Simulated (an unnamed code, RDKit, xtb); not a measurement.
**Solving C2H6AlO, step by step**

Given the formula C2H6AlO (odd number of electrons) and nothing else, which arrangement of the atoms is the most stable in the gas at 200 K, and what are its properties?

The funnel: GFN2-xTB relaxations, single points with a density functional, relaxations at B3LYP/6-31G*, harmonic vibrations, and a last energy at a higher level. All values are calculated.

2 further runs of the same task are left out: 2 set aside as unsound or not needed.

## (1) Candidates

A program enumerates the bonding patterns with one Lewis structure each (two rings at most, one unusual centre or charged pair), with their diastereomers. O–O, O–halogen and N–halogen bonds and N–N–N chains are not drawn. That gives 47 candidates.

c043 C[CH][O][AlH2]; c050 O[CH][CH2][AlH2]; c093 [CH2][Al]([CH3])[OH]; c119 C[CH2][Al][OH]; c125 C[O+]1[CH][AlH2-]1; c147 C[O][Al][CH3]; c156 [CH2]C[O][AlH2]; c178 [CH3][Al@@H-]1[CH][OH+]1; c196 [AlH3-][O+]1[CH]C1; c205 [CH2][O][AlH][CH3]; c229 C[C@H](O)[AlH]; c235 [CH2]O[CH2][AlH2]; c249 CO[CH][AlH2]; c253 C[C@H]([O])[AlH2]; c279 [CH3][AlH][CH]O; c283 [CH]1C[OH+][AlH2-]1; c302 [CH2]/C=[O+]/[AlH3-]; c304 [CH2][O+]1[CH2][AlH2-]1; c306 C[C]1[OH+][AlH2-]1; c318 OC[CH][AlH2]; c321 [CH2][AlH][O]C; c322 C=[C][OH+][AlH3-]; c361 [CH2]/C=[O+]\[AlH3-]; c367 [CH3][Al][CH2]O; c374 OC[CH2][AlH]; c383 [CH2][AlH][CH2]O; c387 [CH]=[O+][AlH2-][CH3]; c450 [CH]=[CH][AlH2-][OH2+]; c505 C/[C]=[O+]\[AlH3-]; c562 [CH]1[CH2][AlH2-][OH+]1; c567 C[CH2][AlH][O]; c579 [O]C[CH2][AlH2]; c609 [CH]=C[OH+][AlH3-]; c619 [CH3][Al]([CH3])[O]; c662 C/[C]=[O+]/[AlH3-]; c664 [CH2][C@@H]1[OH+][AlH2-]1; c739 C=[C][AlH2-][OH2+]; c744 [CH2][Al@@H-]1[CH2][OH+]1; c765 [CH3][AlH][CH2][O]; c813 [CH2][AlH2-][O+]=C; and 7 more.

Candidates are built by distance geometry, with a force field where one applies, in up to four conformers (letters a to d).

## (2) First filter: tight binding

All 81 starts are relaxed the same way. One of them, c306b (enumerated, embedded by distance geometry and UFF), in full:

Input file start.xyz:

```xyz
10
c306b
C     -1.255150    -2.019521    -1.039147
C     -1.700855    -1.291658     0.173787
Al    -0.410583    -0.091168     0.989611
O     -1.989716     0.076429     0.025164
H     -0.792114    -2.991161    -0.704600
H     -2.118838    -2.232647    -1.702089
H     -0.495460    -1.441412    -1.624104
H     -1.738081     0.327252    -0.944492
H     -0.662947     0.411525     2.466660
H      0.809620     0.373438     0.036829
```

Command:

```console
$ xtb start.xyz --gfn 2 --opt --uhf 1
```

Log (excerpt; [...] marks lines left out):

```text
* xtb version 6.7.1
[...]
          :  # basis functions                  28          :
[...]
          :  # electrons                        23          :
[...]
          :  Hamiltonian                  GFN2-xTB          :
[...]
          :  net charge                          0          :
          :  unpaired electrons                  1          :
[...]
   *** convergence criteria satisfied after 13 iterations ***
[...]
   *** GEOMETRY OPTIMIZATION CONVERGED AFTER 26 ITERATIONS ***
[...]
   *** convergence criteria satisfied after 3 iterations ***
[...]
         ::                     SUMMARY                     ::
         :::::::::::::::::::::::::::::::::::::::::::::::::::::
         :: total energy             -12.406937215297 Eh    ::
         :: gradient norm              0.000546319664 Eh/a0 ::
         :: HOMO-LUMO gap              3.327262725670 eV    ::
         ::.................................................::
         :: SCC energy               -12.524136705403 Eh    ::
         :: -> isotropic ES            0.039531344615 Eh    ::
         :: -> anisotropic ES          0.009494215446 Eh    ::
         :: -> anisotropic XC         -0.003158034610 Eh    ::
         :: -> dispersion             -0.004558127789 Eh    ::
         :: repulsion energy           0.117199490105 Eh    ::
         :: add. restraining           0.000000000000 Eh    ::
         :: total charge              -0.000000000000 e     ::
         :::::::::::::::::::::::::::::::::::::::::::::::::::::
[...]
        12        1.0000           -0.3029204              -8.2429 (HOMO)
        13                         -0.1806458              -4.9156 (LUMO)
[...]
     #   Z          covCN         q      C6AA      α(0)
     1   6          3.750    -0.099    22.453     6.758
     2   6          2.660    -0.053    29.282     8.854
     3  13          3.329     0.336    94.084    19.765
     4   8          2.369    -0.311    19.147     5.910
     5   1          0.925     0.052     2.289     2.366
     6   1          0.924     0.043     2.411     2.428
     7   1          0.924     0.045     2.377     2.411
     8   1          0.805     0.298     0.726     1.338
     9   1          0.882    -0.157     8.067     4.446
    10   1          0.882    -0.157     8.064     4.445
[...]
     #   Z sym  total        # sym  WBO       # sym  WBO       # sym  WBO
 ---------------------------------------------------------------------------
     1   6      3.997 --     2      1.074     5      0.977     6      0.955
                             7      0.952
     2   6      3.082 --     1      1.074     3      0.945     4      0.941
     3  13      3.352 --     2      0.945    10      0.892     9      0.892
                             4      0.566
     4   8      2.422 --     2      0.941     8      0.869     3      0.566
     5   1      0.997 --     1      0.977
     6   1      0.997 --     1      0.955
     7   1      0.997 --     1      0.952
     8   1      0.911 --     4      0.869
     9   1      0.975 --     3      0.892
    10   1      0.975 --     3      0.892
 ---------------------------------------------------------------------------
[...]
molecular dipole:
                 x           y           z       tot (Debye)
 q only:       -0.506      -0.402      -0.812
   full:       -0.873      -0.284      -1.234       3.910
molecular quadrupole (traceless):
[...]
          | TOTAL ENERGY              -12.406937215297 Eh   |
          | GRADIENT NORM               0.000546319664 Eh/α |
          | HOMO-LUMO GAP               3.327262725670 eV   |
           -------------------------------------------------
[...]
```

## (3) Distinct minima at GFN2-xTB

81 of the 81 relaxations converged; 26 ended on a minimum already found. 55 distinct structures remain, the lowest 22 here:

```
label  start             SMILES after     spin  energy (kcal/mol)           note
c907a  drawn               CC[O][AlH]  doublet                0.0               
c043a  drawn           C[CH][O][AlH2]  doublet                4.7               
c253a  drawn           C[CH][O][AlH2]  doublet                4.8  bonds changed
c119b  drawn           C[CH2][Al][OH]  doublet                7.4               
c119a  drawn           C[CH2][Al][OH]  doublet                8.2               
c892b  drawn  [OH][AlH]1[CH2][CH2]1 ‡  doublet                9.5  bonds changed
c147a  drawn            C[O][Al][CH3]  doublet               12.4               
c956b  drawn           C[CH][AlH][OH]  doublet               13.2               
c302a  drawn     [CH2]/C=[O+]/[AlH3-]  doublet               13.3               
c956a  drawn           C[CH][AlH][OH]  doublet               14.2               
c156a  drawn          [CH2]C[O][AlH2]  doublet               16.9               
c892a  drawn      [CH2][CH2][AlH][OH]  doublet               17.5               
c579b  drawn          [CH2]C[O][AlH2]  doublet               23.7  bonds changed
c664a  drawn    [CH2][CH][AlH2][OH] ‡  doublet               23.9  bonds changed
c321a  drawn           [CH2][AlH][O]C  doublet               26.5               
c567a  drawn     [CH3][CH2][AlH][O] ‡  doublet               28.6               
c567b  drawn     [CH3][CH2][AlH][O] ‡  doublet               29.4               
c093a  drawn     [CH2][Al]([CH3])[OH]  doublet               31.5               
c205a  drawn   [CH3][AlH]1[CH2][O]1 ‡  doublet               35.0  bonds changed
c662a  drawn       C/[C]=[O+]/[AlH3-]  doublet               38.3               
c505a  drawn       C/[C]=[O+]\[AlH3-]  doublet               38.9               
c619a  drawn    [CH3][Al]([CH3])[O] ‡  doublet               42.3
```

‡ marks the bonded skeleton alone, with all bonds drawn single: no Lewis structure was assigned that passes a check against the bond lengths.

GFN2-xTB has no spin polarisation, so it can't rank spin states and is rough for open shells.

## (4) Screening with a density functional

A choice of the minima (the low ones first, few conformers of a pattern, up to a cap) and the lowest that fell apart get a single point at r2SCAN-D4/def2-SVP on the tight-binding geometry, and one at HF/STO-3G for comparison. The first, c907a:

Input file input.yaml:

```yaml
crystal:
  periodic: [false, false, false]
  atoms:
    - {symbol: C, position_ang: [-1.438668, -2.233472, -0.519000]}
    - {symbol: C, position_ang: [-1.354184, -0.745501, -0.828955]}
    - {symbol: Al, position_ang: [0.553220, 0.660577, 1.093619]}
    - {symbol: O, position_ang: [-0.449170, -0.104636, 0.029369]}
    - {symbol: H, position_ang: [-1.750167, -2.377190, 0.513152]}
    - {symbol: H, position_ang: [-0.463417, -2.695476, -0.654885]}
    - {symbol: H, position_ang: [-2.157162, -2.712212, -1.178853]}
    - {symbol: H, position_ang: [-1.022015, -0.594962, -1.862634]}
    - {symbol: H, position_ang: [-2.339196, -0.279979, -0.710103]}
    - {symbol: H, position_ang: [0.203710, 2.072000, 1.730457]}
basis:
  gaussian: {orbitals: def2-SVP}
magnetization: {spin_polarized: true, initial_magnetization: 1}
hamiltonian: {xc: r2scan, dispersion: d4}
scf: {lower_state_search: off}
```

Command:

```console
$ dft run input.yaml --threads 1 --pin off --max-ram 2610MiB --events-out events.jsonl --progress --plain --runs-dir runs
```

Log (excerpt; [...] marks lines left out):

```text
Warning: RAYON_NUM_THREADS=1 ignored (pool sized by the plan → 1); use --threads N
Functional definition: r2SCAN
  name "r2SCAN"
[...]
1000 factors; their error is unknown
[...]
mean field -10807.09315814 eV, -397.1533482506 hartree, gradient 5.2e-6 eV, S^2 0.754315; 0 other end points of the search recorded, 0 dependent functions left out
reference -10807.09317325 eV, -397.1533488062 hartree; 20, 19 occupied and 70, 71 virtual orbitals, 1000 factors
Total energy: -10807.13561408 eV, -397.1549084777 hartree
Checks for a lower state left out: stability, starts, cluster_reference, orbital_swaps, neighbouring_geometries, increment
```

It took 5.4 s on 1 thread of Arm Neoverse V1, shared host.

Relative energies in kcal/mol, each column from its lowest structure that stays in one piece:

```
label                   SMILES     spin  GFN2-xTB  HF/STO-3G  r2SCAN-D4/def2-SVP
c119b           C[CH2][Al][OH]  doublet       7.4       14.8                 0.0
c119a           C[CH2][Al][OH]  doublet       8.2       15.2                 0.3
c147a            C[O][Al][CH3]  doublet      12.4        9.7                 7.3
c956a           C[CH][AlH][OH]  doublet      14.2        5.3                 9.6
c956b           C[CH][AlH][OH]  doublet      13.2        5.3                 9.6
c892b  [OH][AlH]1[CH2][CH2]1 ‡  doublet       9.5       26.2                 9.7
c907a               CC[O][AlH]  doublet       0.0       15.7                11.6
c892a      [CH2][CH2][AlH][OH]  doublet      17.5       20.9                16.7
c043a           C[CH][O][AlH2]  doublet       4.7        0.0                21.7
c253a           C[CH][O][AlH2]  doublet       4.8        0.1                23.1
c156a          [CH2]C[O][AlH2]  doublet      16.9       16.5                33.6
c579b          [CH2]C[O][AlH2]  doublet      23.7        8.9                35.9
c664a    [CH2][CH][AlH2][OH] ‡  doublet      23.9       83.5                50.9
c302a     [CH2]/C=[O+]/[AlH3-]  doublet      13.3       46.2                56.2
```

‡ marks the bonded skeleton alone, with all bonds drawn single: no Lewis structure was assigned that passes a check against the bond lengths.

## (5) Refinement at B3LYP/6-31G*

6 candidates are relaxed at B3LYP/6-31G* (chosen among the lowest in one piece). The first, c119b:

Input file input.yaml:

```yaml
crystal:
  periodic: [false, false, false]
  atoms:
    - symbol: C
      position_ang: [1.091074, -1.398496, -1.545445]
    - symbol: C
      position_ang: [0.365621, -0.271481, -0.807113]
    - symbol: Al
      position_ang: [-1.410090, -0.961674, -0.007771]
    - symbol: O
      position_ang: [-2.556784, -0.102340, 0.812962]
    - symbol: H
      position_ang: [0.476915, -1.784391, -2.359378]
    - symbol: H
      position_ang: [2.035764, -1.052572, -1.968379]
    - symbol: H
      position_ang: [1.306454, -2.225784, -0.868528]
    - symbol: H
      position_ang: [0.180628, 0.562278, -1.496392]
    - symbol: H
      position_ang: [1.013796, 0.127453, -0.016146]
    - symbol: H
      position_ang: [-3.187369, 0.434023, 1.279967]
basis:
  gaussian: {orbitals: 6-31G_st_-spherical.json}
magnetization: {spin_polarized: true, initial_magnetization: 1}
hamiltonian: {xc: {name: B3LYP}}
relax: {f_tol: 0.003}
```

The basis set 6-31G* is read from a file made from the Basis Set Exchange's data (not shown).

Command:

```console
$ dft run input.yaml --threads 1 --pin off --max-ram 2610MiB --events-out events.jsonl --progress --plain --runs-dir runs
```

Log (excerpt; [...] marks lines left out):

```text
Warning: RAYON_NUM_THREADS=1 ignored (pool sized by the plan → 1); use --threads N
[...]
Functional definition: B3LYP
  name "B3LYP"
[...]
837 factors; integrals over basis functions are off by at most 3.8e-4 eV
[...]
mean field -10815.86767906 eV, -397.4758059470 hartree, gradient 8.5e-5 eV, S^2 0.753366; 0 other end points of the search recorded, 0 dependent functions left out
[...]
reference -10815.86792088 eV, -397.4758148339 hartree; 20, 19 occupied and 52, 53 virtual orbitals, 837 factors
relax step   1: F+E_penalty+E_count = -10815.86767906 eV  Δ(F+E_penalty+E_count) = +0.000e0 eV  max|allowed force component| = 1.034e0 eV/Å  Δτ_max = 0.0000 Å  (27 SCF iters, accepted)
[...]
relax step   9: F+E_penalty+E_count = -10815.96181317 eV  Δ(F+E_penalty+E_count) = -2.428e-3 eV  max|allowed force component| = 2.773e-1 eV/Å  Δτ_max = 0.0200 Å  (32 SCF iters, accepted)
[...]
Total energy: -10816.15198048 eV, -397.4862538315 hartree
Atom 0 at     1.106609    -1.407892    -1.547893 Å, force     0.000054    -0.000041    -0.000090 eV/Å
Atom 1 at     0.281735    -0.348841    -0.804588 Å, force    -0.000136    -0.000240     0.000123 eV/Å
Atom 2 at    -1.462616    -0.927653    -0.001757 Å, force     0.000181     0.000113    -0.000091 eV/Å
Atom 3 at    -2.312167     0.337214     0.816227 Å, force     0.000182     0.000020    -0.000096 eV/Å
Atom 4 at     0.554283    -1.832230    -2.394873 Å, force    -0.000075     0.000092     0.000039 eV/Å
Atom 5 at     2.039694    -0.987726    -1.946919 Å, force    -0.000079    -0.000027     0.000004 eV/Å
Atom 6 at     1.381740    -2.242551    -0.892033 Å, force     0.000026     0.000129     0.000079 eV/Å
Atom 7 at     0.033054     0.492312    -1.468892 Å, force     0.000037     0.000014     0.000031 eV/Å
Atom 8 at     0.857074     0.084011     0.027455 Å, force     0.000014    -0.000007    -0.000062 eV/Å
Atom 9 at    -3.163396     0.160373     1.237051 Å, force    -0.000203    -0.000052     0.000063 eV/Å
Dipole moment:    -0.085819    -0.157880     0.003703 e Å
```

It took 2.8 min on 1 thread of Arm Neoverse V1, shared host.

Energy change by step (eV): 0.0000, -0.0763, -0.0873, -0.0899, -0.0902, -0.0904, -0.0909, -0.0917, -0.0941, -0.1025, -0.0419, -0.1155, -0.1586, -0.1818, -0.2532, -0.2595, -0.2781, -0.2814, -0.2836, -0.2836, -0.2837, -0.2838, -0.2839, -0.2839, -0.2840, -0.2840, -0.2840, -0.2840, -0.2841, -0.2841.

After the run. Bond lengths: C1–C2 1.534 Å, C2–Al3 2.006 Å, Al3–O4 1.729 Å, C1–H5 1.097 Å, C1–H6 1.098 Å, C1–H7 1.097 Å, C2–H8 1.100 Å, C2–H9 1.100 Å, O4–H10 0.966 Å. Some angles: C1–C2–Al3 117.5°, C2–Al3–O4 113.9°, C1–C2–H8 110.9°, C1–C2–H9 110.9°, Al3–C2–H8 105.4°, Al3–C2–H9 105.4°, C2–C1–H5 111.7°, C2–C1–H6 111.6°, C2–C1–H7 111.7°, Al3–O4–H10 120.3°.

## (6) After refinement

```
label     spin  r2SCAN-D4/def2-SVP (kcal/mol)  B3LYP/6-31G*, relaxed (kcal/mol)     time
c119b  doublet                            0.0                               0.0  2.8 min
c119a  doublet                            0.3                               0.0  3.1 min
c147a  doublet                            7.3                               3.4  3.5 min
c892b  doublet                            9.7                              10.6  1.9 min
c956a  doublet                            9.6                              11.6     79 s
c956b  doublet                            9.6                              11.7     82 s
```

c119b: Bond lengths: C1–C2 1.534 Å, C2–Al3 2.006 Å, Al3–O4 1.729 Å, C1–H5 1.097 Å, C1–H6 1.098 Å, C1–H7 1.097 Å, C2–H8 1.100 Å, C2–H9 1.100 Å, O4–H10 0.966 Å. Some angles: C1–C2–Al3 117.5°, C2–Al3–O4 113.9°, C1–C2–H8 110.9°, C1–C2–H9 110.9°, Al3–C2–H8 105.4°, Al3–C2–H9 105.4°, C2–C1–H5 111.7°, C2–C1–H6 111.6°, C2–C1–H7 111.7°, Al3–O4–H10 120.3°.

c119a: Bond lengths: C1–C2 1.539 Å, C2–Al3 2.006 Å, Al3–O4 1.730 Å, C1–H5 1.095 Å, C1–H6 1.096 Å, C1–H7 1.099 Å, C2–H8 1.097 Å, C2–H9 1.101 Å, O4–H10 0.966 Å. Some angles: C1–C2–Al3 113.9°, C2–Al3–O4 114.5°, C1–C2–H8 111.2°, C1–C2–H9 110.6°, Al3–C2–H8 109.2°, Al3–C2–H9 105.6°, C2–C1–H5 111.7°, C2–C1–H6 111.7°, C2–C1–H7 111.3°, Al3–O4–H10 120.3°.

c147a: Bond lengths: C2–Al3 1.991 Å, C1–O4 1.406 Å, Al3–O4 1.719 Å, C1–H5 1.098 Å, C1–H6 1.100 Å, C1–H7 1.098 Å, C2–H8 1.097 Å, C2–H9 1.094 Å, C2–H10 1.098 Å. Some angles: C2–Al3–O4 114.6°, C1–O4–Al3 136.2°, Al3–C2–H8 109.5°, Al3–C2–H9 112.4°, Al3–C2–H10 109.5°, O4–C1–H5 110.1°, O4–C1–H6 112.8°, O4–C1–H7 110.1°, H8–C2–H9 108.7°, H8–C2–H10 108.0°.

c892b: Bond lengths: C1–C2 1.448 Å, C1–Al3 2.103 Å, C2–Al3 2.103 Å, Al3–O4 1.725 Å, C1–H5 1.089 Å, C1–H6 1.088 Å, C2–H7 1.088 Å, C2–H8 1.089 Å, Al3–H9 1.585 Å, O4–H10 0.965 Å. Some angles: C1–C2–Al3 69.8°, C2–C1–Al3 69.9°, C1–Al3–C2 40.3°, C1–Al3–O4 113.5°, C2–Al3–O4 113.5°, C1–C2–H7 119.2°, C1–C2–H8 119.5°, Al3–C2–H7 110.3°, Al3–C2–H8 112.0°, C2–C1–H5 119.5°.

## (7) Harmonic analysis of the finalists

The lowest few in one piece go on as finalists (c892b, c956a, c956b drop out). Harmonic vibrations at B3LYP/6-31G* test each finalist and give the zero-point energy and the thermal terms. The first, c119b:

Input file input.yaml:

```yaml
crystal:
  periodic: [false, false, false]
  atoms:
    - {symbol: C, position_ang: [1.106609, -1.407892, -1.547893]}
    - {symbol: C, position_ang: [0.281735, -0.348841, -0.804588]}
    - {symbol: Al, position_ang: [-1.462616, -0.927653, -0.001757]}
    - {symbol: O, position_ang: [-2.312167, 0.337214, 0.816227]}
    - {symbol: H, position_ang: [0.554283, -1.832230, -2.394873]}
    - {symbol: H, position_ang: [2.039694, -0.987726, -1.946919]}
    - {symbol: H, position_ang: [1.381740, -2.242551, -0.892033]}
    - {symbol: H, position_ang: [0.033054, 0.492312, -1.468892]}
    - {symbol: H, position_ang: [0.857074, 0.084011, 0.027455]}
    - {symbol: H, position_ang: [-3.163396, 0.160373, 1.237051]}
basis:
  gaussian:
    orbitals: 6-31G_st_-spherical.json
magnetization:
  spin_polarized: true
  initial_magnetization: 1
hamiltonian:
  xc: {name: B3LYP}
scf:
  lower_state_search: "off"
phonons: {}
```

The basis set 6-31G* is read from a file made from the Basis Set Exchange's data (not shown).

Command:

```console
$ dft run input.yaml --threads 1 --pin off --max-ram 2610MiB --events-out events.jsonl --progress --plain --runs-dir runs
```

Log (excerpt; [...] marks lines left out):

```text
Warning: RAYON_NUM_THREADS=1 ignored (pool sized by the plan → 1); use --threads N
Functional definition: B3LYP
  name "B3LYP"
[...]
835 factors; integrals over basis functions are off by at most 3.8e-4 eV
[...]
mean field -10816.15173686 eV, -397.4862448786 hartree, gradient 8.6e-6 eV, S^2 0.752732; 0 other end points of the search recorded, 0 dependent functions left out
[...]
reference -10816.15197858 eV, -397.4862537615 hartree; 20, 19 occupied and 52, 53 virtual orbitals, 835 factors
[...]
835 factors; integrals over basis functions are off by at most 3.8e-4 eV
mean field -10816.15157615 eV, -397.4862389728 hartree, gradient 2.1e-6 eV, S^2 0.752730; 0 other end points of the search recorded, 0 dependent functions left out
[...]
reference -10816.15181785 eV, -397.4862478548 hartree; 20, 19 occupied and 52, 53 virtual orbitals, 835 factors
[...]
835 factors; integrals over basis functions are off by at most 3.8e-4 eV
[...]
Atom 3 at    -2.312167     0.337214     0.816227 Å, force     0.000114     0.000020    -0.000059 eV/Å
Atom 4 at     0.554283    -1.832230    -2.394873 Å, force    -0.000077     0.000085     0.000039 eV/Å
Atom 5 at     2.039694    -0.987726    -1.946919 Å, force    -0.000085    -0.000034     0.000003 eV/Å
Atom 6 at     1.381740    -2.242551    -0.892033 Å, force     0.000017     0.000115     0.000084 eV/Å
Atom 7 at     0.033054     0.492312    -1.468892 Å, force     0.000038     0.000015     0.000021 eV/Å
Atom 8 at     0.857074     0.084011     0.027455 Å, force     0.000031    -0.000007    -0.000052 eV/Å
Atom 9 at    -3.163396     0.160373     1.237051 Å, force    -0.000184    -0.000040     0.000056 eV/Å
Dipole moment:    -0.085820    -0.157879     0.003705 e Å
Vibrations: 20.15 138.42 208.64 266.09 347.73 521.28 572.36 651.37 813.08 920.83 966.79 1030.61 1208.11 1263.23 1443.21 1474.34 1528.91 1536.97 3013.64 3032.36 3054.75 3087.24 3104.02 3824.08 cm⁻¹, zero-point energy 2.109479 eV
Checks for a lower state left out: stability, starts, cluster_reference, orbital_swaps, neighbouring_geometries, increment
```

It took 2.9 min on 1 thread of Arm Neoverse V1, shared host.

## (8) Zero-point energy and free-energy terms

At 200 K and 1 atm, ideal gas, rigid rotor and harmonic oscillator:

```
label          SMILES     spin  point group  lowest mode (cm⁻¹)  zero-point (kcal/mol)  G − E (kcal/mol)
c119b  C[CH2][Al][OH]  doublet           Cs                  20                   48.6              36.6
c119a  C[CH2][Al][OH]  doublet           C1                  30                   48.8              36.5
c147a   C[O][Al][CH3]  doublet           C1                  31                   48.5              35.8
```

Chiral structures get −RT ln 2 for their mirror image.

[end of part 1 of 2]
